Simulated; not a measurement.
This script drives the Python package of the program (0.2.0).

`methods_c2h5gen.py`:
```python
"""C2H5GeN at several levels of theory."""

from pathlib import Path

import dft as az
import numpy as np


def main() -> None:
    geometry_ang = [
        ("C", [-0.219, -0.6494, -1.1606]),
        ("N", [0.9793, -0.1494, -1.0547]),
        ("Ge", [0.7978, 0.5576, 0.6429]),
        ("C", [-0.6524, -0.1415, 0.1916]),
        ("H", [-0.7877, -1.1311, -1.986]),
        ("H", [0.8254, 2.1219, 0.6471]),
        ("H", [1.6297, -0.287, 1.7054]),
        ("H", [-1.4891, 0.6299, 0.1165]),
        ("H", [-0.119, -0.6494, -1.1606]),
    ]
    geometry = az.Crystal.molecule()
    for symbol, xyz in geometry_ang:
        geometry = geometry.atom(symbol, xyz)

    base = geometry.calculation().basis(gaussian="def2-SVP")

    print("functional    E (Ha)        dipole (D)   HOMO (eV)  LUMO (eV)")
    for name in ["r2scan0", "hse06", "blyp", "lc_wpbe", "hf"]:
        data = base.functional(name).forces().orbitals().run(threads=1, runs_dir="runs").report
        lines = Path(data["orbitals_path"]).read_text().splitlines()
        field_of = lambda key: [line.split("=")[1].strip() for line in lines if line.startswith(key)]
        orbitals = [(27.211386 * float(e), s, float(n)) for e, s, n in zip(field_of("Ene="), field_of("Spin="), field_of("Occup="))]
        homo = max(e for e, _, n in orbitals if n > 0.5)
        lumo = min(e for e, _, n in orbitals if n < 0.5)
        dipole = 4.803205 * np.linalg.norm(data["charge_distribution"]["dipole_moment_e_ang"])
        print(f"{name:10s} {data['free_energy_ev'] / 27.211386246:14.6f} {dipole:9.3f} {homo:11.3f} {lumo:10.3f}")


if __name__ == "__main__":
    main()
```

It is started by `python methods_c2h5gen.py`. How long does it take on 1 thread of Arm Neoverse V1 (shared host), and how much memory does it need?

It took about 26 s, with a peak of 0.3 GiB, for 5 runs of the engine.

Output of `python methods_c2h5gen.py`:
```text
functional    E (Ha)        dipole (D)   HOMO (eV)  LUMO (eV)
r2scan0      -2190.142322     1.234      -4.840     -2.149
hse06        -2189.845677     1.228      -4.304     -2.528
blyp         -2190.289701     1.173      -3.384     -2.801
lc_wpbe      -2189.912368     1.243      -7.317      0.059
hf           -2187.677129     1.409      -7.130      1.494
```

The input holds a mistake (two atoms almost overlap), so what it prints is no property of C2H5GeN. The geometry is a force-field or estimated start, not a minimum of this method, and the basis set is short of its limit. A lower total doesn't mark the better method: functionals have no common bound, and MP2 and coupled cluster aren't variational. Levels such as HOMO and LUMO are orbital energies: with these approximate functionals they aren't the ionisation energy and electron affinity, and their gap isn't the fundamental gap. hse06 follows the composition of plane-wave codes, whose totals differ by tens of mHa, up to about 0.1 Ha, from the form usual in Gaussian-basis programs (wpbeh).
